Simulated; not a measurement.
# In2GeO3: from a guess to a relaxed structure, part 3 of 3

Where does this trial cell of In2GeO3 go when cell and atoms are let free?

DFT PBE, scalar-relativistic, plane waves, PAW.

## (4) Final relaxation

The end of the coarse run is made exact in the group found at a tolerance of 0.06 Å and reduced to its primitive cell.

File input.yaml:

```yaml
crystal:
  lattice:
    - [5.9312365823, 0.0, 0.0]
    - [-2.9656182912, 5.1366015561, 0.0]
    - [0.0, 0.0, 2.9500452218]
  atoms:
    - { symbol: In, position: [0.6666666667, 0.3333333333, 0.5] }
    - { symbol: In, position: [0.3333333333, 0.6666666667, 0.5] }
    - { symbol: Ge, position: [0.0, 0.0, 0.5] }
    - { symbol: O, position: [0.0, 0.5, 0.0] }
    - { symbol: O, position: [0.5, 0.5, 0.0] }
    - { symbol: O, position: [0.5, 0.0, 0.0] }
basis:
  ecutwfc: 420
kpoints:
  mp_grid: { grid: [6, 6, 12] }
hamiltonian:
  xc: pbe
scf:
  occupations: { method: gaussian, width: 0.1 }
output:
  forces: true
  stress: true
  eigenvalues: true
  write_density: true
  write_potential: true
  elf: true
  volumetric_format: npy
relax:
  adjacent_minimum: "off"
  f_tol: 0.01
  max_steps: 80
  cell: { stress_tol: 0.05 }
```

The run is started by

```console
$ dft run input.yaml --threads 1 --pin off --max-ram 2560MiB --backend cpu --events-out ev --progress --plain --runs-dir out
```

The program printed:

```text
Warning: RAYON_NUM_THREADS=1 ignored (pool sized by the plan → 1); use --threads N
Engine: dft, aarch64-unknown-linux-gnu
Pseudopotentials: kind: paw
Pseudopotential: In, paw, valence charge 13, recommended cutoff 420 eV (normal), In.paw
Pseudopotential: Ge, paw, valence charge 14, recommended cutoff 420 eV (normal), Ge.paw
Pseudopotential: O, paw, valence charge 6, recommended cutoff 420 eV (normal), O.paw
Functional definition: PBE
  parameter kappa = 0.804
  parameter beta = 0.06672455060314922
  exchange = pbe_x(kappa = kappa, mu = beta*pi^2/3)
  correlation = pbe_c(beta = beta)
Crystal: 6 atoms, lattice volume = 89.877 Å³
Basis set: ecut = 420 eV, 1725 PW (Γ), exchange–correlation on 80×80×40 points (8 copies of the dense FFT grid, shifted against one another)
Bands: 35, of which v1, the nominal top of the filled ones, is band 29 counted from 1 (28 counted from 0)
Symmetry: 24 space group operations
Space group: P6/mmm (ITA 191), of the structure as read, at distance tolerance 4.5e-5 Å
k-points: 49 of 432
Non-local potential: In, projectors of the file, l = 0: 2, l = 1: 2, l = 2: 2, l = 3: 2
Non-local potential: Ge, projectors of the file, l = 0: 2, l = 1: 2, l = 2: 3, l = 3: 1
Non-local potential: O, projectors of the file, l = 0: 2, l = 1: 2, l = 2: 1
PAW form: soft (Blöchl's): semilocal exchange-correlation on the pseudo side does not see the compensation charge
PAW one-centre angular grid: In, 590 points (default); XC on 64 Gauss nodes
PAW one-centre angular grid: Ge, 590 points (default); XC on 64 Gauss nodes
PAW one-centre angular grid: O, 110 points (default); XC on 64 Gauss nodes
Initial density: superposition of atomic densities (neutral atoms: chi_scale 0, normalization atom), corrected by the library's trained network
Initial wavefunctions: pseudopotential atomic-orbital guess
Functional: x = pbe(κ = 0.804, μ = 0.2195149727645171), c = pbe(β = 0.06672455060314922)
SCF iter   1: F=—  HF=-17189.725874 eV  |F-HF|=—  |Δ(HF+E_count)|=         —  Δρ=2.66e-3  dr2=7.26e-3  ethr=1.77e-3  ⟨swp⟩=6.6  Hψ=7592  notcnv=0  defer=1
preconditioner: auto → Kerker (q_TF=auto, 2.536 Å⁻¹)  [metal: Δε(μ)=0.111 eV  Ē_g=16.364 eV  σ=0.100 eV  W_gap=0.47  n_scr=32 (ndim 8)  ℏωp=29.8 eV  f_vac=0.000  D(μ)=2.05/eV (n_scr^D=6)]
SCF iter   2: F=—  HF=-17189.725273 eV  |F-HF|=—  |Δ(HF+E_count)|=   6.01e-4  Δρ=1.65e-3  dr2=3.04e-3  ethr=1.25e-5  ⟨swp⟩=1.1  Hψ=2110  notcnv=0  defer=2
SCF iter   3: F=—  HF=-17189.725231 eV  |F-HF|=—  |Δ(HF+E_count)|=   4.15e-5  Δρ=4.81e-4  dr2=3.18e-4  ethr=5.24e-6  ⟨swp⟩=2.1  Hψ=3019  notcnv=0  defer=2
SCF iter   4: F=—  HF=-17189.725130 eV  |F-HF|=—  |Δ(HF+E_count)|=   1.01e-4  Δρ=1.71e-4  dr2=5.20e-5  ethr=5.49e-7  ⟨swp⟩=2.0  Hψ=3021  notcnv=0  defer=2
SCF iter   5: F=—  HF=-17189.725102 eV  |F-HF|=—  |Δ(HF+E_count)|=   2.82e-5  Δρ=7.09e-5  dr2=6.61e-6  ethr=8.97e-8  ⟨swp⟩=2.0  Hψ=2995  notcnv=0  defer=2
SCF iter   6: F=—  HF=-17189.725102 eV  |F-HF|=—  |Δ(HF+E_count)|=   2.09e-7  Δρ=1.65e-5  dr2=5.97e-7  ethr=1.14e-8  ⟨swp⟩=2.0  Hψ=3061  notcnv=0  defer=2
SCF iter   7: F=-17189.725101 eV  HF=-17189.725102 eV  |F-HF|=3.41e-8  |Δ(HF+E_count)|=   1.14e-7  Δρ=6.96e-6  dr2=3.66e-8  ethr=1.72e-10  ⟨swp⟩=11.8  Hψ=12494  notcnv=0
SCF 1 converged in 7 iterations: F = -17189.725101 eV  dr2 = 3.66e-8
relax step   1: F+E_penalty+E_count = -17189.72510150 eV  Δ(F+E_penalty+E_count) = +0.000e0 eV  max|allowed force component| = 3.951e-18 eV/Å  Δτ_max = 0.0000 Å  P = -0.017 GPa  Ω = 89.877 Å³  (7 SCF iters, dr2 threshold 1.00e-7 eV, accepted)
Crystal: 6 atoms, lattice volume = 90.281 Å³
Basis set: ecut = 420 eV, 1713 PW (Γ), exchange–correlation on 80×80×40 points (8 copies of the dense FFT grid, shifted against one another)
Initial density: handed on by an earlier stage of this run
Initial wavefunctions: those handed on with the density
iter 1 solved again at ethr=2.62e-6 eV; its pass at ethr=3.10e-3 eV (dr2=1.52e-3 eV) is discarded
SCF iter   1: F=—  HF=-17189.722034 eV  |F-HF|=—  |Δ(HF+E_count)|=         —  Δρ=1.91e-3  dr2=1.55e-3  ethr=2.62e-6  ⟨swp⟩=2.0  Hψ=9358  notcnv=0
preconditioner: auto → Kerker (q_TF=auto, 2.534 Å⁻¹)  [metal: Δε(μ)=0.023 eV  Ē_g=16.381 eV  σ=0.100 eV  W_gap=0.13  n_scr=32 (ndim 8)  ℏωp=29.8 eV  f_vac=0.000  D(μ)=1.95/eV (n_scr^D=6)]
SCF iter   2: F=—  HF=-17189.721753 eV  |F-HF|=—  |Δ(HF+E_count)|=   2.82e-4  Δρ=1.03e-3  dr2=6.13e-4  ethr=2.62e-6  ⟨swp⟩=1.0  Hψ=1715  notcnv=0
SCF iter   3: F=—  HF=-17189.721581 eV  |F-HF|=—  |Δ(HF+E_count)|=   1.71e-4  Δρ=1.37e-4  dr2=3.38e-5  ethr=1.06e-6  ⟨swp⟩=2.1  Hψ=2241  notcnv=0
SCF iter   4: F=—  HF=-17189.721528 eV  |F-HF|=—  |Δ(HF+E_count)|=   5.30e-5  Δρ=3.40e-5  dr2=2.31e-6  ethr=5.82e-8  ⟨swp⟩=2.0  Hψ=2095  notcnv=0
iter 5 did not close the SCF: its close was put off for the readings that it lacked (scf_convergence_deferred on its scf_iter line)
SCF iter   5: F=-17189.721527 eV  HF=-17189.721528 eV  |F-HF|=6.53e-7  |Δ(HF+E_count)|=   2.57e-7  Δρ=1.65e-5  dr2=4.43e-7  ethr=3.99e-9  ⟨swp⟩=2.0  Hψ=3004  notcnv=0
SCF iter   6: F=-17189.721528 eV  HF=-17189.721528 eV  |F-HF|=4.57e-8  |Δ(HF+E_count)|=   1.94e-7  Δρ=7.35e-6  dr2=7.15e-8  ethr=7.65e-10  ⟨swp⟩=6.4  Hψ=11356  notcnv=0
SCF 2 converged in 6 iterations: F = -17189.721528 eV  dr2 = 7.15e-8
relax step   2: F+E_penalty+E_count = -17189.72152766 eV  Δ(F+E_penalty+E_count) = +3.574e-3 eV  max|allowed force component| = 2.602e-18 eV/Å  Δτ_max = 0.0000 Å  P = -0.003 GPa  Ω = 90.281 Å³  energy of the carried Pulay correction = -1.304e-3 eV  (6 SCF iters, dr2 threshold 6.00e-7 eV, rejected (line search))
Crystal: 6 atoms, lattice volume = 90.048 Å³
iter 1 solved again at ethr=8.46e-7 eV; its pass at ethr=3.10e-3 eV (dr2=4.90e-4 eV) is discarded
SCF iter   1: F=—  HF=-17189.727700 eV  |F-HF|=—  |Δ(HF+E_count)|=         —  Δρ=1.09e-3  dr2=4.90e-4  ethr=8.46e-7  ⟨swp⟩=2.4  Hψ=9300  notcnv=0
preconditioner: auto → Kerker (q_TF=auto, 2.535 Å⁻¹)  [metal: Δε(μ)=0.115 eV  Ē_g=16.382 eV  σ=0.100 eV  W_gap=0.46  n_scr=32 (ndim 8)  ℏωp=29.8 eV  f_vac=0.000  D(μ)=2.07/eV (n_scr^D=6)]
SCF iter   2: F=—  HF=-17189.727610 eV  |F-HF|=—  |Δ(HF+E_count)|=   9.08e-5  Δρ=5.82e-4  dr2=1.88e-4  ethr=8.45e-7  ⟨swp⟩=1.0  Hψ=1715  notcnv=0
SCF iter   3: F=—  HF=-17189.727556 eV  |F-HF|=—  |Δ(HF+E_count)|=   5.33e-5  Δρ=7.35e-5  dr2=9.68e-6  ethr=3.25e-7  ⟨swp⟩=2.4  Hψ=2490  notcnv=0
SCF iter   4: F=—  HF=-17189.727518 eV  |F-HF|=—  |Δ(HF+E_count)|=   3.85e-5  Δρ=1.71e-5  dr2=6.97e-7  ethr=1.67e-8  ⟨swp⟩=2.0  Hψ=2024  notcnv=0
SCF iter   5: F=—  HF=-17189.727517 eV  |F-HF|=—  |Δ(HF+E_count)|=   5.25e-7  Δρ=7.47e-6  dr2=9.39e-8  ethr=1.20e-9  ⟨swp⟩=2.1  Hψ=3000  notcnv=0
SCF iter   6: F=—  HF=-17189.727517 eV  |F-HF|=—  |Δ(HF+E_count)|=   3.44e-8  Δρ=3.70e-6  dr2=1.81e-8  ethr=1.62e-10  ⟨swp⟩=2.0  Hψ=3094  notcnv=0
SCF iter   7: F=—  HF=-17189.727517 eV  |F-HF|=—  |Δ(HF+E_count)|=   6.58e-9  Δρ=1.16e-6  dr2=2.05e-9  ethr=3.13e-11  ⟨swp⟩=2.0  Hψ=3074  notcnv=0
SCF iter   8: F=—  HF=-17189.727517 eV  |F-HF|=—  |Δ(HF+E_count)|=  1.42e-10  Δρ=3.95e-7  dr2=2.20e-10  ethr=3.54e-12  ⟨swp⟩=2.1  Hψ=2282  notcnv=0
SCF iter   9: F=-17189.727517 eV  HF=-17189.727517 eV  |F-HF|=1.46e-11  |Δ(HF+E_count)|=    0.00e0  Δρ=9.73e-8  dr2=7.81e-12  ethr=1.00e-12  ⟨swp⟩=6.0  Hψ=7695  notcnv=0
SCF 3 converged in 9 iterations: F = -17189.727517 eV  dr2 = 7.81e-12
relax step   3: F+E_penalty+E_count = -17189.72751726 eV  Δ(F+E_penalty+E_count) = -2.416e-3 eV  max|allowed force component| = 3.469e-18 eV/Å  Δτ_max = 0.0000 Å  P = -0.012 GPa  Ω = 90.048 Å³  energy of the carried Pulay correction = -5.525e-4 eV  (9 SCF iters, accepted)
Initial wavefunctions: pseudopotential atomic-orbital guess (no wavefunctions were taken with the density)
iter 1 solved again at ethr=2.01e-8 eV; its pass at ethr=3.10e-3 eV (dr2=1.16e-5 eV) is discarded
SCF iter   1: F=—  HF=-17189.727207 eV  |F-HF|=—  |Δ(HF+E_count)|=         —  Δρ=3.56e-4  dr2=2.59e-6  ethr=2.01e-8  ⟨swp⟩=3.1  Hψ=11744  notcnv=0
preconditioner: auto → Kerker (q_TF=auto, 2.535 Å⁻¹)  [metal: Δε(μ)=0.115 eV  Ē_g=16.379 eV  σ=0.100 eV  W_gap=0.46  n_scr=32 (ndim 8)  ℏωp=29.8 eV  f_vac=0.000  D(μ)=2.05/eV (n_scr^D=6)]
SCF iter   2: F=—  HF=-17189.727946 eV  |F-HF|=—  |Δ(HF+E_count)|=   7.39e-4  Δρ=1.81e-4  dr2=6.48e-7  ethr=4.47e-9  ⟨swp⟩=2.0  Hψ=2202  notcnv=0
SCF iter   3: F=—  HF=-17189.728213 eV  |F-HF|=—  |Δ(HF+E_count)|=   2.67e-4  Δρ=5.94e-6  dr2=3.11e-9  ethr=1.12e-9  ⟨swp⟩=2.0  Hψ=2260  notcnv=0
SCF iter   4: F=—  HF=-17189.728213 eV  |F-HF|=—  |Δ(HF+E_count)|=   2.34e-7  Δρ=7.96e-7  dr2=3.83e-10  ethr=5.37e-12  ⟨swp⟩=2.0  Hψ=3140  notcnv=0
SCF iter   5: F=—  HF=-17189.728213 eV  |F-HF|=—  |Δ(HF+E_count)|=  8.37e-11  Δρ=3.79e-7  dr2=1.48e-10  ethr=1.00e-12  ⟨swp⟩=2.0  Hψ=3008  notcnv=0
SCF iter   6: F=-17189.728213 eV  HF=-17189.728213 eV  |F-HF|=1.46e-11  |Δ(HF+E_count)|=  1.16e-10  Δρ=1.37e-7  dr2=3.62e-11  ethr=1.00e-12  ⟨swp⟩=5.6  Hψ=7388  notcnv=0
SCF 4 converged in 6 iterations: F = -17189.728213 eV  dr2 = 3.62e-11
relax step   4: F+E_penalty+E_count = -17189.72821305 eV  Δ(F+E_penalty+E_count) = -6.958e-4 eV  max|allowed force component| = 6.939e-18 eV/Å  Δτ_max = 0.0000 Å  P = -0.001 GPa  Ω = 90.048 Å³  stress off target by 4.79e-2 GPa  SCF on the basis re-selected at this cell (its energy is not comparable with the rows above)  (6 SCF iters)
basis re-selected at this cell: Δ(F+E_penalty+E_count) = -6.958e-4 eV, ΔP = +0.011 GPa vs the last step (what re-selecting the basis moved, of the pressure what is left beyond the Pulay correction that the steps carried, after the strain that the cell walked since its last selection, with what the two solves' SCF thresholds leave and, on support functions, any second-order correction that the steps lacked; it is no measure of the basis error at this ecutwfc). This SCF's stress stands 4.79e-2 GPa from its target on what of the cell is left free (relax.cell.stress_tol is 5.00e-2 GPa) and its largest allowed force component is 6.94e-18 eV/Å (relax.f_tol is 1.00e-2 eV/Å): within both
SCF converged after 6 iterations
Free energy (F): -17189.728213 eV
Harris-Foulkes:  -17189.728213 eV  (|F-HF|=1.46e-11)
Internal energy: -17189.717976 eV  (E = F + TS)
E sigma→0 (E₀):  -17189.723095 eV
Entropy (-TS):   -0.010237 eV (-1.706 meV/atom)
Fermi energy:    10.227177 eV
--- Per-component energies (eV) ---
  E_band       = -170.281491
  E_kinetic    = 1118.974075
  E_local      = -5298.827409  (includes V_loc(G=0)·N_el)
  E_nonlocal   = 1298.594500
  E_hartree    = 2140.510125
  E_xc         = -722.558382
  E_vxc        = -539.616777  (∫ρ·V_xc dr)
  E_paw        = -10807.254654  (= ΣΔE_a)
  E_vpaw       = -1030.433601  (= ΣTr[D̂ρ^β])
  E_aug_tail   = 0.007315  (compensation charges beyond the density's cutoff)
  E_ewald      = -4919.163547
  E_smearing   = -0.010237  (= −TS)
  E_closure    = -0.000000  (closes the sum)
  Σ components = -17189.728213   (vs F -17189.728213, Δ=0.00e0)
--- Forces (eV/Å), atoms counted from 1 ---
  atom   1  In     0.00000000     0.00000000     0.00000000
  atom   2  In    -0.00000000    -0.00000000    -0.00000000
  atom   3  Ge    -0.00000000     0.00000000     0.00000000
  atom   4  O      0.00000000    -0.00000000     0.00000000
  atom   5  O     -0.00000000     0.00000000     0.00000000
  atom   6  O     -0.00000000     0.00000000     0.00000000
  max |Σ_I F_I| component: 5.78e-19 eV/Å
--- Stress (GPa, compression-positive) ---
        0.022751       0.000000       0.000000
        0.000000       0.022751      -0.000000
        0.000000      -0.000000      -0.047884
  P = ⅓ Tr σ = -0.0008 GPa (-0.008 kbar)
--- Band table (eV; the first three rows and the last of 49) ---
  k-point 0: bands = ["-15.1136", "-15.1136", "-14.9807", "-14.9530", "-14.9530", "-9.4178", "-8.6009", "-8.6009", "-5.3066", "-5.1683", "-4.7585", "-4.7585", "-4.6872", "-4.6872", "-4.5257", "-4.5257", "-4.3787", "-4.3787", "1.1365", "1.5231", "4.4153", "4.4153", "6.5747", "6.9797", "6.9797", "7.5695", "7.6711", "7.6711", "8.3758", "10.9646", "10.9646", "13.4342", "13.4342", "14.8580", "16.9990"]
  k-point 1: bands = ["-15.1134", "-15.1134", "-14.9742", "-14.9552", "-14.9552", "-9.3652", "-8.6009", "-8.6009", "-5.2421", "-5.1246", "-4.7519", "-4.7519", "-4.7346", "-4.7346", "-4.5665", "-4.5665", "-4.3027", "-4.3027", "1.2266", "1.5919", "4.5335", "4.5335", "5.9656", "7.0171", "7.0171", "7.3867", "7.3867", "7.5954", "8.9867", "10.9708", "10.9708", "13.7384", "13.7384", "14.5455", "15.8161"]
  k-point 2: bands = ["-15.1127", "-15.1127", "-14.9614", "-14.9614", "-14.9563", "-9.2176", "-8.6020", "-8.6020", "-5.0640", "-5.0039", "-4.8027", "-4.8027", "-4.7370", "-4.7370", "-4.6722", "-4.6722", "-4.1529", "-4.1529", "1.4789", "1.7968", "4.8678", "4.8678", "4.9778", "6.7102", "6.7102", "7.1191", "7.1191", "7.6665", "10.0169", "10.9730", "10.9730", "13.6760", "13.7608", "14.4862", "14.4862"]
  k-point 48: bands = ["-15.1099", "-15.1099", "-14.9865", "-14.9865", "-14.8827", "-8.6318", "-8.5829", "-8.5829", "-5.0581", "-4.8885", "-4.7644", "-4.7644", "-4.5806", "-4.4864", "-4.4864", "-4.3686", "-4.3686", "-3.7526", "3.0428", "3.0428", "3.2275", "4.9908", "4.9908", "5.1701", "6.0103", "7.3296", "7.3296", "7.4210", "8.9714", "11.4563", "11.4563", "12.2375", "12.2375", "16.3337", "16.3337"]
--- Relaxed structure (3 steps of the walk, 2 accepted, 1 SCFs on fresh bases) ---
  F+E_penalty+E_count = -17189.72821305 eV   max|allowed force component| = 6.939e-18 eV/Å   (the final SCF, on the basis selected at the relaxed cell)
  cell:  # Å, volume = 90.0479 Å³
    - [5.951527316864257, 2.8966362576829833e-11, 3.1877125044102147e-35]
    - [-2.9757636584572142, 5.154173847707002, 2.4657042029585845e-36]
    - [-1.5854865864169268e-35, 1.0569910576112845e-35, 2.9355259363502184]
  atoms:
    - { symbol: In, position: [0.6666666666666667, 0.3333333333333333, 0.49999999999999994] }
    - { symbol: In, position: [0.3333333333333333, 0.6666666666666667, 0.49999999999999994] }
    - { symbol: Ge, position: [8.212660818997034e-38, 1.6273543602030194e-38, 0.49999999999999994] }
    - { symbol: O, position: [2.8290968032725473e-73, 0.5, -2.4732597576454673e-37] }
    - { symbol: O, position: [0.5, 0.5, 1.3669616472105037e-38] }
    - { symbol: O, position: [0.5, 4.0389678347315804e-28, 1.0697720097401274e-37] }
```

It took 37 s on 1 thread of Arm Neoverse V2, shared host; peak memory 0.43 GiB.

The steps of the relaxation:

```csv
step,E - E(step 1) (eV/cell),largest force component (eV/Å),pressure (GPa),volume (Å³)
1,0.0000,0.0000,-0.02,89.88
2,0.0036,0.0000,0.00,90.28
3,-0.0024,0.0000,-0.01,90.05
4,-0.0031,0.0000,0.00,90.05
```

Step 1 is the start. Step 4 repeats the geometry before it on a plane-wave basis chosen anew for that cell, so its energy need not be comparable with the rows above. Step 2 was tried and not accepted.

|  | before | after | change |
| --- | --- | --- | --- |
| a (Å) | 5.931 | 5.952 | +0.3 % |
| b (Å) | 5.931 | 5.952 | +0.3 % |
| c (Å) | 2.950 | 2.936 | -0.5 % |
| volume (Å³/atom) | 14.98 | 15.01 | +0.2 % |
| shortest distance (Å) | 2.260 | 2.260 | 0.0 % |
| space group (0.01 Å) | P6/mmm | P6/mmm | same |

Forces and stress were held to the start's 24 operations: a distortion of lower symmetry was not tested.

Density in a lattice plane of the grid's cell (edges 5.95 and 5.95 Å, at 0.500 of the third edge), which holds In and Ge.

Ten even steps from ' ' (0.05 e/Å³) to '@' (50.31 e/Å³):
```
==..                                        ..--
                                                
                                                
                                                
                  ..                            
              ..::....                          
            ....::..                            
            ......                              
                                                
                                                
                                                
                                ......          
                              ..::....          
                            ....::..            
                              ..                
                                                
                                                
                                                
==--..                                        ..
@@++..                                      ..++
```
Columns run along the first of these edges and rows up along the second, over one cell in 24 and 20 even steps from the bottom left corner. Atoms in the plane (fractional): In at (0.67, 0.33), In at (0.33, 0.67), Ge at (0.00, 0.00).

ELF in the same plane.

Ten even steps from '0' (0.00) to '9' (0.43):
```
037996311122221113799720
589973222222222224899754
999632233444332225899999
985222355445542224799999
532224531114642223578887
112235300004532112234432
112244100025322111222221
112353100243221112222221
122354334432211223333221
122345654322122345654322
112233332211223443345322
112222221112234200135321
112222211122352000144221
123443221123540000353221
578887532224641113542223
999999742224554455322258
999999852223344433223699
545799842222222222237998
002799731112222111369973
503899521111111112599830
```
Columns run along the first of these edges and rows up along the second, over one cell in 24 and 20 even steps from the bottom left corner. Atoms in the plane (fractional): In at (0.67, 0.33), In at (0.33, 0.67), Ge at (0.00, 0.00).

Both are smooth fields of the valence electrons: close to the nuclei they are not physical.

The highest ELF values outside the cores: 0.85 in the shell around O, 0.6 Å from O; 0.65 on the Ge–Ge line, 1.3 Å from Ge.

## (5) Changing settings: ecutwfc 450 eV, occupations.width 0.025

Edit input.yaml of step 4 so:

```diff
@@ -13,3 +13,3 @@
 basis:
-  ecutwfc: 420
+  ecutwfc: "450 eV"
 kpoints:
@@ -19,11 +19,7 @@
 scf:
-  occupations: { method: gaussian, width: 0.1 }
+  occupations: { method: gaussian, width: 0.025 }
 output:
   forces: true
+  eigenvalues: true
   stress: true
-  eigenvalues: true
-  write_density: true
-  write_potential: true
-  elf: true
-  volumetric_format: npy
 relax:
```

The run is started by

```console
$ dft run input.yaml --threads 1 --pin off --max-ram 2560MiB --backend cpu --events-out ev --progress --plain --runs-dir out
```

The program printed (excerpt; [...] marks lines left out):

```text
Warning: RAYON_NUM_THREADS=1 ignored (pool sized by the plan → 1); use --threads N
[...]
Pseudopotentials: kind: paw
Pseudopotential: In, paw, valence charge 13, recommended cutoff 420 eV (normal), In.paw
Pseudopotential: Ge, paw, valence charge 14, recommended cutoff 420 eV (normal), Ge.paw
Pseudopotential: O, paw, valence charge 6, recommended cutoff 420 eV (normal), O.paw
Functional definition: PBE
[...]
Crystal: 6 atoms, lattice volume = 89.877 Å³
[...]
    - [1.0569910576112845e-35, 2.113982115222569e-35, 2.9347844426141667]
  atoms:
    - { symbol: In, position: [0.6666666666666667, 0.33333333333333337, 0.5] }
    - { symbol: In, position: [0.3333333333333333, 0.6666666666666667, 0.5] }
    - { symbol: Ge, position: [1.6172174491640727e-37, 1.952825232289889e-37, 0.5] }
    - { symbol: O, position: [-5.551115123125783e-17, 0.5, 4.5380912984320916e-38] }
    - { symbol: O, position: [0.5, 0.5, -7.814371845592733e-38] }
    - { symbol: O, position: [0.5, 1.3525139179419693e-73, -3.298417577884753e-38] }
```

It took 42 s on 1 thread of Arm Neoverse V2, shared host; peak memory 0.46 GiB.

```csv
run,ending,energy change,pressure (GPa),gap (eV),force (eV/Å),cycles,time
step 4,converged,0,0.0,0.00,0.00,-,37 s
variant,converged,-2.6 meV/atom (σ→0),0.0,0.00,0.00,-,42 s
```

Changing the cutoff and smearing moves the energy by -2.6 meV/atom (σ→0 values). More than one kind of setting changed, and this run alone doesn't tell their shares apart.

## (6) What came out

What follows sums up all 3 parts. Changes of volume or cell count from the first structure of part 1.

| quantity | value |
| --- | --- |
| symmetry at the end (tolerance 0.05 Å) | space group P6/mmm (No. 191) |
| conventional cell | a = 5.952 Å, b = 5.952 Å, c = 2.936 Å, α = 90.00°, β = 90.00°, γ = 120.00° |
| volume | 15.01 Å³/atom |
| energy over the elements (uncorrected; H, N, O, F and Cl as molecules) | -0.69 eV/atom |
| gap on the mesh | none (metal) |

**Reading.** The space group P6/mmm (No. 191) is kept, and the volume per atom shrinks by 4.5 % from the first guess. It lies below the elements, which doesn't yet make it stable: competing phases were not computed in this session. No finished test with a distortion of lower symmetry is shown, so the end may be a saddle point.
